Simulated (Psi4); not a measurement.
# InH2Cl (SMILES [H][In]([H])[Cl]): PBE0/def2-QZVPD (density fitting, core potential, sweep point 6)

Aim: the energy change on altering one bond length of InH2Cl at PBE0/def2-QZVPD (density fitting, core potential, sweep point 6), from 2 runs. 

Program for the calculation: Psi4 1.11.

## Step 1: The molecule

InH2Cl has 4 atoms, charge 0, and is taken as a singlet. SMILES: `[H][In]([H])[Cl]`. Geometry: a GFN2-xTB relaxation, a rough one for these elements and not checked as a minimum.

Bond lengths: In1–Cl4 2.278 Å, In1–H2 1.713 Å, In1–H3 1.713 Å. Angles: H2–In1–Cl4 120.3°, H3–In1–Cl4 120.3°, H2–In1–H3 119.4°.

## Step 2: The energy at PBE0/def2-QZVPD (density fitting, core potential, sweep point 6)

Contents of job.in:

```
memory 1.6 GB

molecule m {
  0 1
  In     0.13267767     0.22270422    -0.00069920
  H      3.36940058     0.19158043     0.02148619
  H     -1.42689440     3.05848394    -0.03754886
  Cl    -2.07518385    -3.47278749     0.01676187
  units bohr
  symmetry c1
}

set {
  reference rks
  puream true
  scf_type df
  dft_radial_points 99
  dft_spherical_points 590
}

E, wfn = energy('pbe0/def2-QZVPD', return_wfn=True)
```

Launch:

```
psi4 job.in job.out -n 1
```

job.out, cut to the lines that bear on the results:

```text
[...]
    !!!  WARNING: ECP capability is in beta. Please check occupations closely.  !!!
[...]
  Running in c1 symmetry.
[...]
  Nuclear repulsion =  101.265289695521304
[...]
  Multiplicity = 1
[...]
  Nalpha       = 20
  Nbeta        = 20
[...]
    Number of basis functions: 233
[...]
   @DF-RKS iter   1:  -651.24611807075701   -7.96802e-01   2.97714e-03 ADIIS/DIIS
[...]
   @DF-RKS iter   8:  -651.43716978163275   -1.56529e-08   2.83197e-07 DIIS
[...]
    Orbital Energies [Eh]
    ---------------------
    Doubly Occupied:
       1A   -101.690194     2A     -9.512771     3A     -7.244561
       4A     -7.240991     5A     -7.239962     6A     -4.738282
       7A     -3.139632     8A     -3.129782     9A     -3.127430
      10A     -0.848760    11A     -0.808304    12A     -0.806149
      13A     -0.803704    14A     -0.802931    15A     -0.772938
      16A     -0.458384    17A     -0.352771    18A     -0.347092
      19A     -0.334998    20A     -0.300783
[...]
  @DF-RKS Final Energy:  -651.43716978163275
   => Energetics <=
    Nuclear Repulsion Energy =            101.2652896955213038
    One-Electron Energy =               -1173.6867253010432250
    Two-Electron Energy =                 455.5470020344938575
    DFT Exchange-Correlation Energy =     -34.5627362106046689
    Empirical Dispersion Energy =           0.0000000000000000
    VV10 Nonlocal Energy =                  0.0000000000000000
    Total Energy =                       -651.4371697816327469
[...]
 Multipole Moments:
 ------------------------------------------------------------------------------------
     Multipole            Electronic (a.u.)      Nuclear  (a.u.)        Total (a.u.)
 ------------------------------------------------------------------------------------
 L = 1.  Multiply by 2.5417464519 to convert [e a0] to [Debye]
 Dipole X            :         16.3497308          -15.9692307            0.3805001
 Dipole Y            :         27.3686806          -26.7309687            0.6377119
 Dipole Z            :         -0.1279609            0.1252654           -0.0026955
 Magnitude           :                                                    0.7426063
[...]
```

Wall time 36 s (1 thread of Intel Xeon Platinum 8488C (Sapphire Rapids), shared host); peak memory 0.98 GiB.

## Step 3: The distorted shape at the same level

Contents of clh2in.dat:

```
memory 1600 MB

molecule {
  In    -0.51466124     0.22892898    -0.00513628
  H      3.36940058     0.19158043     0.02148619
  H     -2.07423331     3.06470870    -0.04198594
  Cl    -2.72252276    -3.46656274     0.01232479
  units bohr
  symmetry c1
}

set basis def2-QZVPD
set puream true
set scf_type df
set dft_radial_points 99
set dft_spherical_points 590

energy_value, wavefunction = energy('pbe0', return_wfn=True)
```

Launch:

```
psi4 -n 1 clh2in.dat clh2in.out
```

clh2in.out, cut to the lines that bear on the results:

```text
[...]
    !!!  WARNING: ECP capability is in beta. Please check occupations closely.  !!!
[...]
  Running in c1 symmetry.
[...]
  Nuclear repulsion =   99.969581445651016
[...]
  Multiplicity = 1
[...]
  Nalpha       = 20
  Nbeta        = 20
[...]
    Number of basis functions: 233
[...]
   @DF-RKS iter   1:  -651.22427052972739   -8.08922e-01   2.99454e-03 ADIIS/DIIS
[...]
   @DF-RKS iter   8:  -651.41986677264947   -2.06438e-08   2.89113e-07 DIIS
[...]
    Orbital Energies [Eh]
    ---------------------
    Doubly Occupied:
       1A   -101.696034     2A     -9.518526     3A     -7.250399
       4A     -7.246653     5A     -7.245726     6A     -4.745016
       7A     -3.146153     8A     -3.136445     9A     -3.134425
      10A     -0.854501    11A     -0.813862    12A     -0.812404
      13A     -0.809275    14A     -0.806118    15A     -0.778458
      16A     -0.452175    17A     -0.356267    18A     -0.341536
      19A     -0.339764    20A     -0.293385
[...]
  @DF-RKS Final Energy:  -651.41986677264947
   => Energetics <=
    Nuclear Repulsion Energy =             99.9695814456510163
    One-Electron Energy =               -1170.9326877438213614
    Two-Electron Energy =                 454.0681274806614738
    DFT Exchange-Correlation Energy =     -34.5248879551408052
    Empirical Dispersion Energy =           0.0000000000000000
    VV10 Nonlocal Energy =                  0.0000000000000000
    Total Energy =                       -651.4198667726495842
[...]
 Multipole Moments:
 ------------------------------------------------------------------------------------
     Multipole            Electronic (a.u.)      Nuclear  (a.u.)        Total (a.u.)
 ------------------------------------------------------------------------------------
 L = 1.  Multiply by 2.5417464519 to convert [e a0] to [Debye]
 Dipole X            :         15.5865031          -15.4937033            0.0927998
 Dipole Y            :         27.3776694          -26.7355414            0.6421280
 Dipole Z            :         -0.1332462            0.1285248           -0.0047214
 Magnitude           :                                                    0.6488162
[...]
```

Wall time 35 s (1 thread of Intel Xeon Platinum 8488C (Sapphire Rapids), shared host); peak memory 0.97 GiB.

## Step 4: Outcome

At PBE0/def2-QZVPD (density fitting, core potential, sweep point 6):

| quantity | value |
| --- | --- |
| first shape: total energy | -651.43717 Eh |
| first shape: dipole moment | 1.89 D |
| first shape: HOMO energy | -8.18 eV |
| first shape: LUMO energy | -1.93 eV |
| first shape: HOMO–LUMO gap | 6.26 eV |
| distorted shape: total energy | -651.41987 Eh |
| distorted shape: dipole moment | 1.65 D |
| distorted shape: HOMO energy | -7.98 eV |
| distorted shape: LUMO energy | -1.98 eV |
| distorted shape: HOMO–LUMO gap | 6.00 eV |
| energy change with the In1–H2 bond stretched from 1.713 to 2.056 Å | 0.471 eV |

**Reading.** With the In1–H2 bond stretched from 1.713 to 2.056 Å the energy rises by 0.47 eV (45.4 kJ/mol). The first shape isn't relaxed at this level, so the change isn't measured from a minimum.
